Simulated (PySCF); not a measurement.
# C5H10BN: a tour of settings, part 2 of 2

PySCF 2.14.0. Atoms count from 0.

## 5. NMR shieldings: r2SCAN/ANO-RCC-VDZP

Job settings and geometry (Å):

```
{"job": {"kind": "nmr", "xc": "r2SCAN", "basis": "ANO-RCC-VDZP", "pop": true, "gauge": [0, 0, 50], "scf": {"max_cycle": 98}}, "charge": 0, "multiplicity": 1}
C      3.247613     0.864504     0.205535
C      1.948843     0.225089     0.179985
C      0.868396    -0.309649     0.160840
B     -0.506011    -0.953028     0.155725
N     -0.678090    -2.189094    -0.450573
C     -1.742658    -0.203626     0.834982
C     -2.002817     1.170984     0.210622
H      3.133203     1.948866     0.183954
H      3.840368     0.552983    -0.655344
H      3.777850     0.585686     1.116876
H     -1.563103    -2.665838    -0.489804
H      0.066320    -2.700443    -0.894720
H     -2.657346    -0.798388     0.764206
H     -1.545126    -0.058444     1.900814
H     -2.236429     1.069858    -0.847688
H     -1.120322     1.800189     0.302612
H     -2.837688     1.672380     0.698627
```

With the program's defaults for keys left out, this is: common gauge origin r2SCAN/ANO-RCC-VDZP NMR shielding, non-relativistic, gas phase.

Log:

```text
final grid: 131960 points
cycle   1  E = -275.9510477990  dE =  5.092e-01  |g| = 6.719e-01  |ddm| = 5.543e+00
cycle   2  E = -275.8182977668  dE =  1.328e-01  |g| = 9.660e-01  |ddm| = 1.773e+00
cycle   3  E = -276.0377795071  dE = -2.195e-01  |g| = 3.656e-01  |ddm| = 1.344e+00
cycle   4  E = -276.0751942665  dE = -3.741e-02  |g| = 4.222e-02  |ddm| = 3.799e-01
cycle   5  E = -276.0755445051  dE = -3.502e-04  |g| = 1.937e-02  |ddm| = 5.582e-02
cycle   6  E = -276.0756336933  dE = -8.919e-05  |g| = 6.390e-03  |ddm| = 2.411e-02
cycle   7  E = -276.0756435630  dE = -9.870e-06  |g| = 1.899e-03  |ddm| = 6.830e-03
cycle   8  E = -276.0756444337  dE = -8.707e-07  |g| = 3.743e-04  |ddm| = 2.049e-03
cycle   9  E = -276.0756444698  dE = -3.611e-08  |g| = 9.829e-05  |ddm| = 4.334e-04
cycle  10  E = -276.0756444723  dE = -2.457e-09  |g| = 2.723e-05  |ddm| = 1.162e-04
cycle  11  E = -276.0756444725  dE = -1.531e-10  |g| = 1.264e-05  |ddm| = 3.443e-05
converged SCF energy = -276.0756444725

GIAO shielding tensors (ppm)
atom      isotropic    diamagn.    paramagn.     s11        s22        s33       span
  0 C      196.168     307.582    -111.414   -247.070    186.080    649.493    896.564
  1 C      139.277     401.830    -262.553    -44.798     74.475    388.155    432.953
  2 C      167.058     445.992    -278.934      4.913    142.551    353.711    348.797
  3 B      177.403     653.222    -475.819     58.719    216.729    256.762    198.044
  4 N        4.669    -410.025     414.695   -392.204     13.517    392.694    784.898
  5 C      431.197    1456.888   -1025.691    123.564    473.918    696.108    572.543
  6 C      145.332      -4.270     149.602   -187.399    128.824    494.571    681.970
  7 H       11.681     -49.520      61.201   -686.291    -10.031    731.365   1417.656
  8 H     -609.988   -2523.263    1913.275  -1165.501   -941.236    276.774   1442.275
  9 H      673.481    2594.649   -1921.168   -185.124    976.891   1228.676   1413.800
 10 H     -165.191    -665.350     500.159  -1043.447   -264.274    812.147   1855.594
 11 H     -564.526   -2159.580    1595.054  -1254.984   -929.261    490.667   1745.651
 12 H      131.456     387.736    -256.280   -653.064    132.142    915.290   1568.354
 13 H     1058.171    3998.759   -2940.588     58.245   1509.413   1606.855   1548.610
 14 H     -783.875   -3276.511    2492.636  -1287.445  -1192.058    127.877   1415.323
 15 H      104.493     286.846    -182.352   -534.559    124.241    723.798   1258.357
 16 H      324.267    1195.036    -870.769   -463.793    470.230    966.364   1430.157
```

It took 59 s on 1 thread of Arm Neoverse V2, shared host; peak memory 0.53 GiB.

A normal end doesn't make this result sound: a common gauge origin replaces GIAOs, so the shieldings depend on where the origin lies. Its shieldings differ from those of step 2 (PBE0/pcSseg-1) by up to 1027 ppm (H13).

## 6. Excited states and response: PBE0/6-311G** in acetone

The job, as its differences from that of step 5:

```diff
@@ -1,2 +1,2 @@
-{"job": {"kind": "nmr", "xc": "r2SCAN", "basis": "ANO-RCC-VDZP", "pop": true, "gauge": [0, 0, 50], "scf": {"max_cycle": 98}}, "charge": 0, "multiplicity": 1}
+{"job": {"kind": "uv", "xc": "PBE0", "basis": "6-311G**", "solvent": "acetone", "nstates": 25, "ntriplets": 5, "tda": false}, "charge": 0, "multiplicity": 1}
 C      3.247613     0.864504     0.205535
```

Method: TDDFT PBE0/6-311G**, vertical, IEF-PCM acetone (non-equilibrium linear response), core orbitals frozen in the response.

Log:

```text
coarse grid: 13784 points
cycle   1  E = -275.8351304441  dE =  6.944e-01  |g| = 5.464e-01  |ddm| = 3.214e+00
cycle   2  E = -275.8141335516  dE =  2.100e-02  |g| = 6.331e-01  |ddm| = 9.363e-01
cycle   3  E = -275.9073693072  dE = -9.324e-02  |g| = 1.582e-01  |ddm| = 5.222e-01
cycle   4  E = -275.9132315942  dE = -5.862e-03  |g| = 4.434e-02  |ddm| = 1.164e-01
cycle   5  E = -275.9136507411  dE = -4.191e-04  |g| = 1.494e-02  |ddm| = 3.087e-02
cycle   6  E = -275.9137019357  dE = -5.119e-05  |g| = 3.129e-03  |ddm| = 1.101e-02
cycle   7  E = -275.9137038927  dE = -1.957e-06  |g| = 9.633e-04  |ddm| = 2.359e-03
final grid: 131960 points
cycle   8  E = -275.9002997179  dE = -3.895e-05  |g| = 8.424e-03  |ddm| = 3.922e-02
cycle   9  E = -275.9002963848  dE =  3.333e-06  |g| = 9.291e-03  |ddm| = 1.164e-02
cycle  10  E = -275.9003165025  dE = -2.012e-05  |g| = 8.036e-04  |ddm| = 6.003e-03
cycle  11  E = -275.9003166440  dE = -1.415e-07  |g| = 3.044e-04  |ddm| = 7.071e-04
cycle  12  E = -275.9003166613  dE = -1.723e-08  |g| = 1.312e-04  |ddm| = 2.367e-04
cycle  13  E = -275.9003166653  dE = -4.015e-09  |g| = 3.704e-05  |ddm| = 9.854e-05
cycle  14  E = -275.9003166656  dE = -3.196e-10  |g| = 1.164e-05  |ddm| = 2.857e-05
converged SCF energy = -275.9003166656

Static polarisability (au): isotropic 96.724, principal 69.769 87.077 133.327

Singlet excitations
state   eV       nm        f      main configurations
  1   5.4012    229.5   0.00094   H->L 0.93
  2   6.0990    203.3   0.14796   H-1->L 0.73, H->L+1 0.16
  3   6.8820    180.2   0.00163   H-1->L+1 0.78
  4   7.0370    176.2   0.00665   H-3->L 0.82, H-1->L+1 0.08
  5   7.4790    165.8   0.22944   H-2->L 0.74, H-1->L 0.09
  6   7.7926    159.1   0.02279   H->L+2 0.89
  7   7.8060    158.8   0.01946   H-1->L+2 0.88
  8   7.9726    155.5   0.17834   H-4->L 0.78, H->L+1 0.12
  9   8.1219    152.7   0.56997   H->L+1 0.43, H-4->L 0.18, H-2->L 0.09
 10   8.2049    151.1   0.01749   H-1->L+3 0.69, H-2->L+1 0.12
 11   8.2631    150.0   0.04986   H->L+3 0.85
 12   8.5391    145.2   0.03009   H-2->L+1 0.54, H-1->L+3 0.19
 13   8.7190    142.2   0.01921   H-5->L 0.79, H->L+4 0.10
 14   8.8133    140.7   0.00468   H-1->L+4 0.25, H->L+4 0.24, H-2->L+1 0.20
 15   8.8923    139.4   0.01983   H->L+4 0.44, H-3->L+1 0.40
 16   9.0297    137.3   0.06163   H-2->L+2 0.31, H-3->L+2 0.23, H-3->L+1 0.18
 17   9.0840    136.5   0.07056   H-3->L+2 0.52, H-2->L+2 0.09
 18   9.0997    136.3   0.07931   H-1->L+4 0.29, H-2->L+2 0.25, H-1->L+5 0.10
 19   9.1826    135.0   0.00629   H-1->L+5 0.52, H-2->L+2 0.12
 20   9.2566    133.9   0.03508   H->L+5 0.52, H->L+7 0.24
 21   9.3963    132.0   0.03162   H-1->L+7 0.27, H->L+5 0.25, H->L+7 0.20
 22   9.4647    131.0   0.03377   H->L+6 0.69, H-6->L 0.13
 23   9.5043    130.5   0.03644   H-1->L+6 0.24, H-6->L 0.21, H->L+7 0.17
 24   9.5295    130.1   0.01159   H-6->L 0.47, H-1->L+6 0.21
 25   9.6150    128.9   0.03336   H-4->L+2 0.40, H-4->L+1 0.33

Triplet excitations (Tamm-Dancoff, eV): 4.6713 5.0226 5.7050 5.9641 6.4342
```

Run time: 39 s. Hardware: 1 thread of Arm Neoverse V2, shared host; peak memory 0.95 GiB.

In short: HOMO -7.32 eV, LUMO -0.10 eV; lowest singlet 5.40 eV.

## 7. Side by side: NMR shifts

Shifts (ppm) of some atoms, chosen among heavy atoms and hydrogens apart, means over like atoms, with basis size and wall time:

```
           run     C1    C2    C5    C6   H10   H14     N4  functions  time
 PBE0/pcSseg-1  112.3  91.1  19.4  12.7  3.90  1.11  111.9        169  17 s
B3LYP/pcSseg-1  110.7  89.9  20.5  13.5  3.81  1.13  112.6        169  16 s
```

## 8. Run by run: electronic excitations

Excitations and ground-state properties, with basis size and wall time:

```
                     run  lowest singlet (eV)  brightest (eV)      f  gap (eV)  α (Å³)  μ (D)  functions  time
          PBE0/def2-SVPD                 5.28            6.01  0.102      7.08   12.50   1.27        220  27 s
PBE0/6-311G** in acetone                 5.40            8.12  0.570      7.22   14.33   1.74        186  39 s
```

## 9. What came out

The summary covers parts 1 to 2.

```
                                                              quantity                                            value
                                13C shifts against TMS (PBE0/pcSseg-1)                 112.3, 91.1, 19.4, 12.7, 6.2 ppm
1H shifts against TMS (PBE0/pcSseg-1, means over atoms taken as alike)                       3.90, 2.12, 1.11, 0.80 ppm
                           11B shifts against BF3·OEt2 (PBE0/pcSseg-1)                                         32.8 ppm
                                15N shifts against NH3 (PBE0/pcSseg-1)                                        111.9 ppm
                                       lowest singlet (PBE0/def2-SVPD)                      5.28 eV (235 nm), f = 0.001
                              brightest single state of those computed                      state 2, 6.01 eV, f = 0.102
                                                        lowest triplet                                          4.61 eV
                                              range of the shift of C1                               110.7 to 112.3 ppm
                                           range of the lowest singlet                                  5.28 to 5.40 eV
                                         property runs in this session  5, of which 0 failed and 1 gave unsound results
```

Single values in the summary come from the first run of each kind that ended normally (PBE0/pcSseg-1; PBE0/def2-SVPD), which need not be the best level. At PBE0/pcSseg-1: Shielding is most anisotropic at C2 (span 275 ppm, paramagnetic term -160 ppm). The lowest singlet, at 5.28 eV, is HOMO→LUMO 0.97 and is dark; of the 6 states computed, the strongest absorption comes from state 2 at 6.01 eV. The lowest triplet lies 0.68 eV below the lowest singlet (triplets in Tamm-Dancoff, singlets in full TDDFT). In ppm, C1 moves most: its shift spreads over 1.6 ppm, from 110.7 (B3LYP/pcSseg-1) to 112.3 (PBE0/pcSseg-1). The lowest singlet runs from 5.28 eV (PBE0/def2-SVPD) to 5.40 eV (PBE0/6-311G** in acetone), while the orbital gap spans 7.08 to 7.22 eV. The lowest state need not be the same one in every run. The runs solved for a few states only, so the brightest column depends on that window.
